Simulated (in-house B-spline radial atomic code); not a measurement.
**Og⁸⁺: excited configurations**

Aim: the energies of several excited configurations of Og⁸⁺ above a reference configuration, each from its own self-consistent run.

The numbers are computed with in-house B-spline radial atomic code version 1 (scalar-relativistic (spin-free one-electron X2C) BP86, spin-polarised, spherical fractional occupations, Fermi nucleus, basis-set limit), except any that are marked as measured or tabulated.

## (1) Starting point

```
element       : oganesson (Z = 118)
charge        : +8
electrons     : 110
configuration : [Rn] 5f14 6d9 7s1
Hamiltonian   : scalar-relativistic (X2C)
nucleus       : Fermi, rms radius 6.135 fm
```

Outer shells as boxes (Hund's rule):

[Rn] 5f14 6d9 7s1
```
[Rn] core
5f [↑↓][↑↓][↑↓][↑↓][↑↓][↑↓][↑↓]
6d [↑↓][↑↓][↑↓][↑↓][↑ ]
7s [↑ ]
```

Where spins are not typed, each open shell is filled with up spins first.

The configuration is taken from the isoelectronic series, and need not be the lowest at this charge.

## (2) The base configuration

Settings of the run:

```ini
Z = 118
electrons = 110.0
configuration = [Rn] 5f14 6d9 7s1
hamiltonian = x2c
method = b88,p86
spin_polarised = True
nucleus = fermi
rms_radius = 6.1351936736526005
mass_number = 295
atomic_mass = 295.216178
speed_of_light = 137.035999084
```

The program writes no log. Results of the run, from its result record (rounded, main fields):

```text
{
  "status": "converged",
  "scf [iteration, energy, orbital gradient]": [
    [1, -54291.6989192, 4.02],
    [2, -54313.0085048, 0.598],
    [3, -54318.5620476, 0.186],
    [4, -54318.8657833, 0.0762],
    [5, -54318.8972624, 0.0211],
    [6, -54318.9013892, 0.00232],
    [7, -54318.9014539, 0.00111],
    [8, -54318.9014777, 4.9e-06],
    [9, -54318.9014777, 6.46e-07]
  ],
  "energy [hartree]": {"total": -54318.9014777, "kinetic": 82856.0771815, "nuclear": -155018.103607, "coulomb": 18651.1260788, "xc": -808.001130798},
  "orbitals [hartree, bohr; first row names the columns]": [
    ["name", "occ", "eps", "<r>", "<r^2>", "<1/r>", "r_max"],
    ["1s up", 1.0, -8128.5188, 0.0077232, 9.3295e-05, 279.41, 0.0033364],
    ["1s down", 1.0, -8128.5148, 0.0077232, 9.3296e-05, 279.41, 0.0033364],
    ["2s up", 1.0, -1702.6919, 0.035725, 0.0015926, 71.453, 0.03038],
    ["2s down", 1.0, -1702.6878, 0.035725, 0.0015926, 71.453, 0.03038],
    ["2p up", 3.0, -1252.9049, 0.037359, 0.0017434, 35.757, 0.028176],
    ["2p down", 3.0, -1252.9014, 0.037359, 0.0017434, 35.757, 0.028176],
    ["3s up", 1.0, -465.56144, 0.096629, 0.010882, 23.243, 0.090161],
    ["3s down", 1.0, -465.55909, 0.096629, 0.010882, 23.243, 0.090161],
    ["3p up", 3.0, -346.29371, 0.10704, 0.013453, 14.067, 0.099276],
    ["3p down", 3.0, -346.29154, 0.10704, 0.013453, 14.067, 0.099276],
    ["3d up", 5.0, -271.86498, 0.10131, 0.011997, 11.831, 0.083684],
    ["3d down", 5.0, -271.862, 0.10131, 0.011997, 11.831, 0.083684],
    ["4s up", 1.0, -139.76227, 0.2078, 0.049036, 9.3936, 0.20082],
    ["4s down", 1.0, -139.7586, 0.2078, 0.049036, 9.3935, 0.20082],
    ["4p up", 3.0, -101.08189, 0.23562, 0.063293, 6.3593, 0.22709],
    ["4p down", 3.0, -101.07846, 0.23561, 0.063292, 6.3593, 0.22709],
    ["4d up", 5.0, -73.358555, 0.24682, 0.070095, 5.4267, 0.23293],
    ["4d down", 5.0, -73.354626, 0.24682, 0.070093, 5.4267, 0.23293],
    ["5s up", 1.0, -41.315463, 0.4075, 0.18607, 4.2092, 0.39777],
    ["5s down", 1.0, -41.308602, 0.4075, 0.18607, 4.2092, 0.39777],
    ["5p up", 3.0, -28.168513, 0.47346, 0.25179, 3.0424, 0.45835],
    ["5p down", 3.0, -28.161944, 0.47345, 0.25178, 3.0424, 0.45835],
    ["4f up", 7.0, -50.439456, 0.23337, 0.062607, 5.0024, 0.19515],
    ["4f down", 7.0, -50.435711, 0.23337, 0.062605, 5.0025, 0.19515],
    ["5d up", 5.0, -17.977453, 0.53563, 0.32466, 2.533, 0.50742],
    ["5d down", 5.0, -17.970318, 0.53555, 0.32455, 2.5333, 0.50741],
    ["6s up", 1.0, -11.703889, 0.80329, 0.71768, 1.8822, 0.7693],
    ["6s down", 1.0, -11.685957, 0.8024, 0.71601, 1.8849, 0.76899],
    ["6p up", 3.0, -7.8154967, 0.98146, 1.0724, 1.377, 0.92456],
    ["6p down", 3.0, -7.7835539, 0.97912, 1.0672, 1.381, 0.92338],
    ["5f up", 7.0, -9.3114398, 0.61092, 0.4299, 2.1166, 0.54639],
    ["5f down", 7.0, -9.3018144, 0.61044, 0.4291, 2.1179, 0.54631],
    ["6d up", 5.0, -4.8186734, 1.2368, 1.71, 1.0503, 1.1329],
    ["6d down", 4.0, -4.7689548, 1.233, 1.7001, 1.0549, 1.1292],
    ["7s up", 1.0, -4.2797698, 1.6115, 2.8662, 0.85187, 1.5431]
  ],
  "sum_r [bohr^k]": {"-1": 1450.731, "1": 47.50044, "2": 39.50222}
}
```

Run time: 0.17 s. Hardware: 1 thread, shared host.

## (3) Configuration [Rn] 5f14 6d9 7p1

Settings: those of step 2 with these lines changed.

```diff
@@ -2,3 +2,3 @@
 electrons = 110.0
-configuration = [Rn] 5f14 6d9 7s1
+configuration = [Rn] 5f14 6d9 7p1
 hamiltonian = x2c
```

From the record:

```text
{
  "status": "converged",
  "scf [iteration, energy, orbital gradient]": [
    [1, -54290.5080035, 4.02],
    [2, -54312.0090375, 0.603],
    [3, -54317.4726623, 0.185],
    [4, -54317.7737206, 0.0761],
    [5, -54317.8049708, 0.0209],
    [6, -54317.8090408, 0.00236],
    [7, -54317.8091059, 0.00113],
    [8, -54317.80913, 4.21e-06],
    [9, -54317.80913, 7.32e-07]
  ],
  "energy [hartree]": {"total": -54317.80913, "kinetic": 82851.9826694, "nuclear": -155003.532261, "coulomb": 18641.5520556, "xc": -807.811594035},
  "orbitals [hartree, bohr; first row names the columns]": [
    ["name", "occ", "eps", "<r>"],
    ["1s up", 1.0, -8128.6155, 0.0077232],
    ["1s down", 1.0, -8128.6143, 0.0077232],
    ["2s up", 1.0, -1702.7819, 0.035725],
    ["2s down", 1.0, -1702.7787, 0.035725],
    ["2p up", 3.0, -1252.9942, 0.037359],
    ["2p down", 3.0, -1252.9908, 0.037359],
    ["3s up", 1.0, -465.65094, 0.096629],
    ["3s down", 1.0, -465.64898, 0.096629],
    ["3p up", 3.0, -346.38304, 0.10704],
    ["3p down", 3.0, -346.38114, 0.10704],
    ["3d up", 5.0, -271.95418, 0.10131],
    ["3d down", 5.0, -271.9515, 0.10131],
    ["4s up", 1.0, -139.85164, 0.2078],
    ["4s down", 1.0, -139.84836, 0.2078],
    ["4p up", 3.0, -101.17101, 0.23561],
    ["4p down", 3.0, -101.16809, 0.23561],
    ["4d up", 5.0, -73.447528, 0.24682],
    ["4d down", 5.0, -73.4442, 0.24682],
    ["5s up", 1.0, -41.404037, 0.40749],
    ["5s down", 1.0, -41.397411, 0.4075],
    ["5p up", 3.0, -28.256352, 0.47344],
    ["5p down", 3.0, -28.250376, 0.47344],
    ["4f up", 7.0, -50.528519, 0.23337],
    ["4f down", 7.0, -50.525333, 0.23337],
    ["5d up", 5.0, -18.064388, 0.53559],
    ["5d down", 5.0, -18.058222, 0.53551],
    ["6s up", 1.0, -11.788516, 0.80298],
    ["6s down", 1.0, -11.770801, 0.80226],
    ["6p up", 3.0, -7.8947303, 0.97994],
    ["6p down", 3.0, -7.8658886, 0.97837],
    ["5f up", 7.0, -9.3976138, 0.61077],
    ["5f down", 7.0, -9.3889064, 0.61032],
    ["6d up", 5.0, -4.8853298, 1.2333],
    ["6d down", 4.0, -4.8437287, 1.2291],
    ["7p up", 1.0, -3.2415136, 1.9731]
  ],
  "sum_r [bohr^k]": {"-1": 1450.592, "1": 47.81913, "2": 40.82069},
  "energy_minus_base [hartree]": 1.09234773
}
```

It took 0.17 s on 1 thread, shared host.

energy_minus_base is the energy less that of the reference run.

## (4) [Rn] 5f14 6d8 7s1 8f1

Settings: those of step 3 with these lines changed.

```diff
@@ -2,3 +2,3 @@
 electrons = 110.0
-configuration = [Rn] 5f14 6d9 7p1
+configuration = [Rn] 5f14 6d8 7s1 8f1
 hamiltonian = x2c
```

From the record:

```text
{
  "status": "converged",
  "scf [iteration, energy, orbital gradient]": [
    [1, -54287.4978098, 4.02],
    [2, -54309.8025866, 0.579],
    [3, -54314.6997507, 0.183],
    [4, -54314.9935261, 0.0757],
    [5, -54315.0266726, 0.02],
    [6, -54315.0303438, 0.00243],
    [7, -54315.0304063, 0.00115],
    [8, -54315.0304305, 1.62e-05],
    [9, -54315.0304305, 1.63e-06],
    [10, -54315.0304305, 1.54e-07]
  ],
  "energy [hartree]": {"total": -54315.0304305, "kinetic": 82852.7072608, "nuclear": -154957.244887, "coulomb": 18596.828514, "xc": -807.321318446},
  "orbitals [hartree, bohr; first row names the columns]": [
    ["name", "occ", "eps", "<r>"],
    ["1s up", 1.0, -8129.0387, 0.0077232],
    ["1s down", 1.0, -8129.0345, 0.0077232],
    ["2s up", 1.0, -1703.2161, 0.035725],
    ["2s down", 1.0, -1703.209, 0.035725],
    ["2p up", 3.0, -1253.4291, 0.037359],
    ["2p down", 3.0, -1253.4227, 0.037359],
    ["3s up", 1.0, -466.07675, 0.096629],
    ["3s down", 1.0, -466.07269, 0.096629],
    ["3p up", 3.0, -346.80821, 0.10704],
    ["3p down", 3.0, -346.80435, 0.10704],
    ["3d up", 5.0, -272.38082, 0.10131],
    ["3d down", 5.0, -272.37528, 0.10131],
    ["4s up", 1.0, -140.27255, 0.20779],
    ["4s down", 1.0, -140.26605, 0.20779],
    ["4p up", 3.0, -101.59091, 0.23561],
    ["4p down", 3.0, -101.58507, 0.23561],
    ["4d up", 5.0, -73.867445, 0.24681],
    ["4d down", 5.0, -73.860689, 0.24681],
    ["5s up", 1.0, -41.81894, 0.40746],
    ["5s down", 1.0, -41.806032, 0.40747],
    ["5p up", 3.0, -28.668966, 0.47338],
    ["5p down", 3.0, -28.656918, 0.47338],
    ["4f up", 7.0, -50.948262, 0.23336],
    ["4f down", 7.0, -50.941701, 0.23335],
    ["5d up", 5.0, -18.475152, 0.53547],
    ["5d down", 5.0, -18.462669, 0.53533],
    ["6s up", 1.0, -12.188745, 0.80222],
    ["6s down", 1.0, -12.154513, 0.80051],
    ["6p up", 3.0, -8.2823312, 0.97688],
    ["6p down", 3.0, -8.2219257, 0.97351],
    ["5f up", 7.0, -9.8054394, 0.61027],
    ["5f down", 7.0, -9.7881823, 0.60935],
    ["6d up", 5.0, -5.2431773, 1.2187],
    ["6d down", 3.0, -5.1587193, 1.2151],
    ["7s up", 1.0, -4.6263928, 1.5815],
    ["8f up", 1.0, -1.1455821, 5.0641]
  ],
  "sum_r [bohr^k]": {"-1": 1450.217, "1": 51.10923, "2": 65.89805},
  "energy_minus_base [hartree]": 3.87104726
}
```

Run time: 0.2 s. Hardware: 1 thread, shared host.

## (5) Configuration [Xe] 4f14 5d9 5f14 6s2 6p6 6d9 7s1 8f1

Settings: those of step 4 with these lines changed.

```diff
@@ -2,3 +2,3 @@
 electrons = 110.0
-configuration = [Rn] 5f14 6d8 7s1 8f1
+configuration = [Xe] 4f14 5d9 5f14 6s2 6p6 6d9 7s1 8f1
 hamiltonian = x2c
```

From the record:

```text
{
  "status": "converged",
  "scf [iteration, energy, orbital gradient]": [
    [1, -54270.2534919, 4.02],
    [2, -54294.6712918, 0.666],
    [3, -54301.1865089, 0.191],
    [4, -54301.5461776, 0.0801],
    [5, -54301.5838295, 0.0206],
    [6, -54301.588285, 0.00311],
    [7, -54301.5884069, 0.00135],
    [8, -54301.5884375, 0.00015],
    [9, -54301.5884372, 5e-05],
    [10, -54301.5884372, 4.63e-06],
    [11, -54301.5884372, 5.2e-07]
  ],
  "energy [hartree]": {"total": -54301.5884372, "kinetic": 82840.3492526, "nuclear": -154882.343486, "coulomb": 18546.6802833, "xc": -806.274487263},
  "orbitals [hartree, bohr; first row names the columns]": [
    ["name", "occ", "eps", "<r>"],
    ["1s up", 1.0, -8129.6867, 0.0077232],
    ["1s down", 1.0, -8129.6821, 0.0077232],
    ["2s up", 1.0, -1703.8754, 0.035725],
    ["2s down", 1.0, -1703.8564, 0.035724],
    ["2p up", 3.0, -1254.0878, 0.037358],
    ["2p down", 3.0, -1254.0697, 0.037358],
    ["3s up", 1.0, -466.68061, 0.096625],
    ["3s down", 1.0, -466.66993, 0.096625],
    ["3p up", 3.0, -347.40685, 0.10704],
    ["3p down", 3.0, -347.39666, 0.10704],
    ["3d up", 5.0, -272.98637, 0.1013],
    ["3d down", 5.0, -272.97069, 0.1013],
    ["4s up", 1.0, -140.84077, 0.20777],
    ["4s down", 1.0, -140.82195, 0.20777],
    ["4p up", 3.0, -102.14991, 0.23557],
    ["4p down", 3.0, -102.13413, 0.23556],
    ["4d up", 5.0, -74.424254, 0.24674],
    ["4d down", 5.0, -74.406223, 0.24673],
    ["5s up", 1.0, -42.323464, 0.40704],
    ["5s down", 1.0, -42.277614, 0.40694],
    ["5p up", 3.0, -29.137504, 0.4723],
    ["5p down", 3.0, -29.084834, 0.47229],
    ["4f up", 7.0, -51.505509, 0.23327],
    ["4f down", 7.0, -51.487729, 0.23324],
    ["5d up", 5.0, -18.901294, 0.53298],
    ["5d down", 4.0, -18.849373, 0.5331],
    ["5f up", 7.0, -10.179277, 0.60352],
    ["5f down", 7.0, -10.131233, 0.60371],
    ["6s up", 1.0, -12.424092, 0.79576],
    ["6s down", 1.0, -12.387474, 0.79546],
    ["6p up", 3.0, -8.4330921, 0.96664],
    ["6p down", 3.0, -8.389705, 0.96508],
    ["6d up", 5.0, -5.3268848, 1.2029],
    ["6d down", 4.0, -5.2694547, 1.1999],
    ["7s up", 1.0, -4.6668673, 1.5695],
    ["8f up", 1.0, -1.1517344, 5.0391]
  ],
  "sum_r [bohr^k]": {"-1": 1449.587, "1": 51.4261, "2": 66.20217},
  "energy_minus_base [hartree]": 17.3130405
}
```

Run time: 0.26 s. Hardware: 1 thread, shared host.

Radial density 4πr²n(r) and radial functions P(r) = rR(r):

```tsv
r (bohr)	4πr²n	5d down	6d down	8f up
0.00155	201.9	0.0005	0.0002	0.0000
0.00253	231.3	0.0015	0.0007	0.0000
0.00414	227.7	0.0051	0.0023	0.0000
0.00677	186.8	0.0166	0.0075	0.0000
0.0111	158.1	0.0522	0.0235	0.0002
0.0181	210.9	0.1494	0.0673	0.0011
0.0296	252.3	0.3669	0.1648	0.0054
0.0484	194.5	0.6656	0.2974	0.0216
0.0791	251.2	0.6094	0.2652	0.0658
0.129	179.4	-0.3488	-0.1713	0.1256
0.211	195.2	-0.9244	-0.3809	0.0842
0.345	86.11	0.7348	0.4083	-0.1255
0.565	70.88	1.5635	0.2793	-0.1378
0.923	30.55	0.4792	-0.9637	0.2131
1.51	8.623	0.0266	-0.8062	0.1900
2.47	0.4497	0.0001	-0.1365	-0.3819
4.04	0.03717	0.0000	-0.0029	0.1921
6.60	0.1846	0.0000	0.0000	0.4296
10.8	0.0002493	0.0000	0.0000	0.0158
17.6	1.779e-08	0.0000	0.0000	0.0001
```

Clear maxima of the radial density (full grid of the record): 0.0032, 0.030, 0.079, 0.21, 5.2 bohr.

X-ray form factor of the spherical density:

```tsv
sinθ/λ (1/Å)	f (electrons)
0	110.000
0.1	106.351
0.2	99.312
0.3	90.050
0.4	80.896
0.6	66.020
0.8	55.595
1	47.765
1.4	36.906
1.8	29.922
2.5	21.239
4	12.747
6	8.325
```

## (6) Run with [Rn] 5f14 6d9 8p1

Settings: those of step 5 with these lines changed.

```diff
@@ -2,3 +2,3 @@
 electrons = 110.0
-configuration = [Xe] 4f14 5d9 5f14 6s2 6p6 6d9 7s1 8f1
+configuration = [Rn] 5f14 6d9 8p1
 hamiltonian = x2c
```

From the record:

```text
{
  "status": "converged",
  "scf [iteration, energy, orbital gradient]": [
    [1, -54288.8068465, 4.02],
    [2, -54310.8097462, 0.604],
    [3, -54316.0627843, 0.185],
    [4, -54316.3662982, 0.0761],
    [5, -54316.4003277, 0.0206],
    [6, -54316.4042067, 0.00244],
    [7, -54316.4042673, 0.00118],
    [8, -54316.4042918, 1.09e-05],
    [9, -54316.4042918, 1.8e-06],
    [10, -54316.4042918, 1.38e-07]
  ],
  "energy [hartree]": {"total": -54316.4042918, "kinetic": 82850.2590742, "nuclear": -154980.65247, "coulomb": 18621.5973356, "xc": -807.608231159},
  "orbitals [hartree, bohr; first row names the columns]": [
    ["name", "occ", "eps", "<r>"],
    ["1s up", 1.0, -8128.8082, 0.0077232],
    ["1s down", 1.0, -8128.8077, 0.0077232],
    ["2s up", 1.0, -1702.97, 0.035725],
    ["2s down", 1.0, -1702.9671, 0.035725],
    ["2p up", 3.0, -1253.1821, 0.037359],
    ["2p down", 3.0, -1253.1792, 0.037359],
    ["3s up", 1.0, -465.8367, 0.096629],
    ["3s down", 1.0, -465.83512, 0.096629],
    ["3p up", 3.0, -346.56868, 0.10704],
    ["3p down", 3.0, -346.56715, 0.10704],
    ["3d up", 5.0, -272.13967, 0.10131],
    ["3d down", 5.0, -272.13729, 0.10131],
    ["4s up", 1.0, -140.03621, 0.2078],
    ["4s down", 1.0, -140.0334, 0.2078],
    ["4p up", 3.0, -101.35534, 0.23561],
    ["4p down", 3.0, -101.3529, 0.23561],
    ["4d up", 5.0, -73.631664, 0.24682],
    ["4d down", 5.0, -73.62884, 0.24682],
    ["5s up", 1.0, -41.586396, 0.40748],
    ["5s down", 1.0, -41.580622, 0.40749],
    ["5p up", 3.0, -28.438101, 0.47341],
    ["5p down", 3.0, -28.432902, 0.47342],
    ["4f up", 7.0, -50.712709, 0.23337],
    ["4f down", 7.0, -50.710001, 0.23336],
    ["5d up", 5.0, -18.245228, 0.53553],
    ["5d down", 5.0, -18.240046, 0.53547],
    ["6s up", 1.0, -11.964488, 0.80276],
    ["6s down", 1.0, -11.948952, 0.80204],
    ["6p up", 3.0, -8.0669185, 0.97868],
    ["6p down", 3.0, -8.0406693, 0.97764],
    ["5f up", 7.0, -9.5771197, 0.61057],
    ["5f down", 7.0, -9.5697336, 0.61016],
    ["6d up", 5.0, -5.0431322, 1.2238],
    ["6d down", 4.0, -5.0110597, 1.2248],
    ["8p up", 1.0, -1.9321444, 3.3501]
  ],
  "sum_r [bohr^k]": {"-1": 1450.399, "1": 49.12202, "2": 48.66343},
  "energy_minus_base [hartree]": 2.49718594
}
```

Run time: 0.22 s. Hardware: 1 thread, shared host.

## (7) Run with [Rn] 5f14 6d9 7d1

Settings: those of step 6 with these lines changed.

```diff
@@ -2,3 +2,3 @@
 electrons = 110.0
-configuration = [Rn] 5f14 6d9 8p1
+configuration = [Rn] 5f14 6d9 7d1
 hamiltonian = x2c
```

From the record:

```text
{
  "status": "converged",
  "scf [iteration, energy, orbital gradient]": [
    [1, -54289.3305637, 4.02],
    [2, -54311.1258829, 0.609],
    [3, -54316.5410003, 0.185],
    [4, -54316.8417989, 0.0761],
    [5, -54316.8735249, 0.0208],
    [6, -54316.8775203, 0.00237],
    [7, -54316.8775835, 0.00114],
    [8, -54316.8776076, 3.99e-06],
    [9, -54316.8776076, 1.14e-06]
  ],
  "energy [hartree]": {"total": -54316.8776076, "kinetic": 82850.4488728, "nuclear": -154991.620695, "coulomb": 18631.9724749, "xc": -807.678260067},
  "orbitals [hartree, bohr; first row names the columns]": [
    ["name", "occ", "eps", "<r>"],
    ["1s up", 1.0, -8128.7139, 0.0077232],
    ["1s down", 1.0, -8128.7139, 0.0077232],
    ["2s up", 1.0, -1702.8727, 0.035725],
    ["2s down", 1.0, -1702.8693, 0.035725],
    ["2p up", 3.0, -1253.0847, 0.037359],
    ["2p down", 3.0, -1253.0814, 0.037359],
    ["3s up", 1.0, -465.73957, 0.096629],
    ["3s down", 1.0, -465.73796, 0.096629],
    ["3p up", 3.0, -346.47168, 0.10704],
    ["3p down", 3.0, -346.47013, 0.10704],
    ["3d up", 5.0, -272.04246, 0.10131],
    ["3d down", 5.0, -272.03983, 0.10131],
    ["4s up", 1.0, -139.94009, 0.2078],
    ["4s down", 1.0, -139.93707, 0.2078],
    ["4p up", 3.0, -101.25935, 0.23561],
    ["4p down", 3.0, -101.2568, 0.23561],
    ["4d up", 5.0, -73.53572, 0.24682],
    ["4d down", 5.0, -73.532707, 0.24682],
    ["5s up", 1.0, -41.491692, 0.40749],
    ["5s down", 1.0, -41.485416, 0.40749],
    ["5p up", 3.0, -28.343769, 0.47342],
    ["5p down", 3.0, -28.338142, 0.47343],
    ["4f up", 7.0, -50.616741, 0.23337],
    ["4f down", 7.0, -50.613846, 0.23336],
    ["5d up", 5.0, -18.151152, 0.53556],
    ["5d down", 5.0, -18.145658, 0.53549],
    ["6s up", 1.0, -11.872768, 0.80291],
    ["6s down", 1.0, -11.856067, 0.80214],
    ["6p up", 3.0, -7.9774542, 0.97907],
    ["6p down", 3.0, -7.9493711, 0.97801],
    ["5f up", 7.0, -9.4836294, 0.61067],
    ["5f down", 7.0, -9.4757952, 0.61023],
    ["6d up", 5.0, -4.9589618, 1.2287],
    ["6d down", 4.0, -4.9233632, 1.2268],
    ["7d up", 1.0, -2.3636009, 2.4932]
  ],
  "sum_r [bohr^k]": {"-1": 1450.492, "1": 48.30126, "2": 43.29194},
  "energy_minus_base [hartree]": 2.0238701
}
```

It took 0.17 s on 1 thread, shared host.

## (8) The excitation energies

| net move | configuration | 2|M_S|+1 | energy above the reference (eV) | largest <r> (bohr) |
| --- | --- | --- | --- | --- |
| 7s → 7p | [Rn] 5f14 6d9 7p1 | 3 | 29.724 | 1.97 |
| 7s → 7d | [Rn] 5f14 6d9 7d1 | 3 | 55.072 | 2.49 |
| 7s → 8p | [Rn] 5f14 6d9 8p1 | 3 | 67.952 | 3.35 |
| 6d → 8f | [Rn] 5f14 6d8 7s1 8f1 | 5 | 105.34 | 5.06 |
| 5d → 8f | [Xe] 4f14 5d9 5f14 6s2 6p6 6d9 7s1 8f1 | 5 | 471.11 | 5.04 |

The lowest of them is 7s → 7p at 29.724 eV and the highest 5d → 8f at 471.11 eV. 1 of them lies more than 60 % above minus the reference's highest level (116.46 eV), in the range where a state can decay by emitting an electron. The reference has 2|M_S|+1 = 3; 2 of the configurations differ from it in spin. These are spherical averages at the typed spins, not spectroscopic levels.
